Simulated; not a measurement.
**BeC3: one candidate of a structure search**

The task: take a trial cell of BeC3 to zero force and stress.

Method: DFT PBE, scalar-relativistic, plane waves, PAW.

## (1) The system as given

It takes space group R-3m (No. 166, trigonal). The conventional cell has a = 3.923 Å, b = 3.923 Å, c = 9.663 Å, α = 90.00°, β = 90.00°, γ = 120.00°. Around Be (site symmetry -3m) lie 8 C at 2.35 to 2.60 Å. Around C (site symmetry -3m) lie 8 C at 2.24 to 2.47 Å. C (site symmetry 3m) is surrounded by 7 C at 2.24 to 2.59 Å and 4 Be at 2.35 to 2.60 Å.

Coordinates:

```xyz
4
Lattice="1.9613 1.1324 3.2211 -1.9613 1.1324 3.2211 0.0000 -2.2647 3.2211" Properties=species:S:1:pos:R:3 pbc="T T T"
Be    0.0000    0.0000    0.0000
C     0.0000    0.0000    4.8316
C     0.0000    0.0000    7.0670
C     0.0000    0.0000    2.5962
```

A structure generator made this guess: random cell by space group and Wyckoff sites (R-3m, No. 166). Its size is a rough estimate.

## (2) Probe: one point on a coarse mesh

input.yaml reads:

```yaml
crystal:
  lattice:
    - [1.96130445, 1.13235965, 3.22105904]
    - [-1.96130445, 1.13235965, 3.22105904]
    - [0.0, -2.26471931, 3.22105904]
  atoms:
    - { symbol: Be, position: [0.0, 0.0, 0.0] }
    - { symbol: C, position: [0.5, 0.5, 0.5] }
    - { symbol: C, position: [0.73133414, 0.73133414, 0.73133414] }
    - { symbol: C, position: [0.26866586, 0.26866586, 0.26866586] }
basis:
  ecutwfc: 420
kpoints:
  mp_grid: { grid: [6, 6, 6] }
hamiltonian:
  xc: pbe
scf:
  occupations: { method: gaussian, width: 0.1 }
  lower_state_search: "off"
output:
  forces: true
  stress: true
  eigenvalues: true
```

Launch:

```sh
$ dft run input.yaml --threads 1 --pin off --max-ram 2560MiB --backend cpu --events-out ev --progress --plain --runs-dir out
```

What it wrote (excerpt; [...] marks lines left out):

```text
[...]
SCF converged after 6 iterations
Free energy (F): -831.475744 eV
[...]
E sigma→0 (E₀):  -831.471988 eV
Entropy (-TS):   -0.007513 eV (-1.878 meV/atom)
Fermi energy:    5.349712 eV
[...]
--- Forces (eV/Å), atoms counted from 1 ---
  atom   1  Be    -0.00000000     0.00000000     0.00000000
  atom   2  C     -0.00000000     0.00000000     0.00000000
  atom   3  C      0.00000000     0.00000000    -0.85879181
  atom   4  C      0.00000000    -0.00000000     0.85879181
[...]
--- Stress (GPa, compression-positive) ---
      -30.451012       0.000000      -0.000000
        0.000000     -30.451012      -0.000000
       -0.000000      -0.000000     -29.613796
  P = ⅓ Tr σ = -30.1719 GPa (-301.719 kbar)
--- Band table (eV; the first three rows and the last of 32) ---
  k-point 0: bands = ["-8.6521", "-1.0887", "0.2980", "3.0292", "3.6317", "3.6317", "3.9537", "4.5479", "4.5479", "5.7516", "5.7516"]
[...]
```

Run time: 1.1 s. Hardware: 1 thread of Arm Neoverse V1, shared host; peak memory 0.34 GiB.

Read-out: pressure -30.2 GPa, largest force 0.86 eV/Å, gap on this mesh none (metal). A guess like this is first relaxed loosely on the coarse mesh.

## (3) Spin check on a coarse mesh

input.yaml reads:

```yaml
crystal:
  lattice:
    - [1.96130445, 1.13235965, 3.22105904]
    - [-1.96130445, 1.13235965, 3.22105904]
    - [0.0, -2.26471931, 3.22105904]
  atoms:
    - { symbol: Be, position: [0.0, 0.0, 0.0] }
    - { symbol: C, position: [0.5, 0.5, 0.5], spin: 1.0 }
    - { symbol: C, position: [0.73133414, 0.73133414, 0.73133414], spin: 1.0 }
    - { symbol: C, position: [0.26866586, 0.26866586, 0.26866586], spin: 1.0 }
basis:
  ecutwfc: 420
kpoints:
  mp_grid: { grid: [6, 6, 6] }
hamiltonian:
  xc: pbe
scf:
  occupations: { method: gaussian, width: 0.1 }
  lower_state_search: "off"
output:
  forces: true
  stress: true
  eigenvalues: true
  populations: true
magnetization:
  spin_polarized: true
```

Launch:

```sh
$ dft run input.yaml --threads 1 --pin off --max-ram 2560MiB --backend cpu --events-out ev --progress --plain --runs-dir out
```

What it wrote (excerpt; [...] marks lines left out):

```text
[...]
SCF converged after 18 iterations
Magnetization: 0.0000 μB (7.0000 up, 7.0000 down)
Absolute magnetization: 0.0000 μB (∫|ρ↑−ρ↓|, with the PAW one-centre terms)
Spin contamination: 0.0000 ħ² per cell (⟨S²⟩ above its minimum at these occupations)
[...]
  P = ⅓ Tr σ = -30.1719 GPa (-301.719 kbar)
--- Band table (eV; the first three rows and the last of 64) ---
  k-point 0 ↑: bands = ["-8.6521", "-1.0887", "0.2980", "3.0292", "3.6317", "3.6317", "3.9537", "4.5479", "4.5479", "5.7516", "5.7516", "8.0364", "10.4779"]
[...]
--- Löwdin populations: 4 sites ---
  site symbol       q [e]    m [muB]
     0     Be      0.5107    -0.0000
     1      C      4.2067     0.0000
     2      C      4.5131     0.0000
     3      C      4.5131     0.0000
  spilling = 0.018320 (of n_electrons = 14.000000)
```

It took 4.9 s on 1 thread of Arm Neoverse V1, shared host; peak memory 0.34 GiB.

Per atom:

| atom | Löwdin electrons |
| --- | --- |
| Be1 | 0.51 |
| C2 | 4.21 |
| C3 | 4.51 |
| C4 | 4.51 |

The Löwdin counts miss 0.26 of the 14 electrons, which the atomic orbitals do not span, so they are no charges.

The same cell is solved with trial moments on C. The largest site moment that stays is 0.00 μB and the cell's total 0.00 μB. The workflow keeps spin only above 0.25 μB on a site, so the next run goes without spin.

(Part 1 of 3 ends here.)
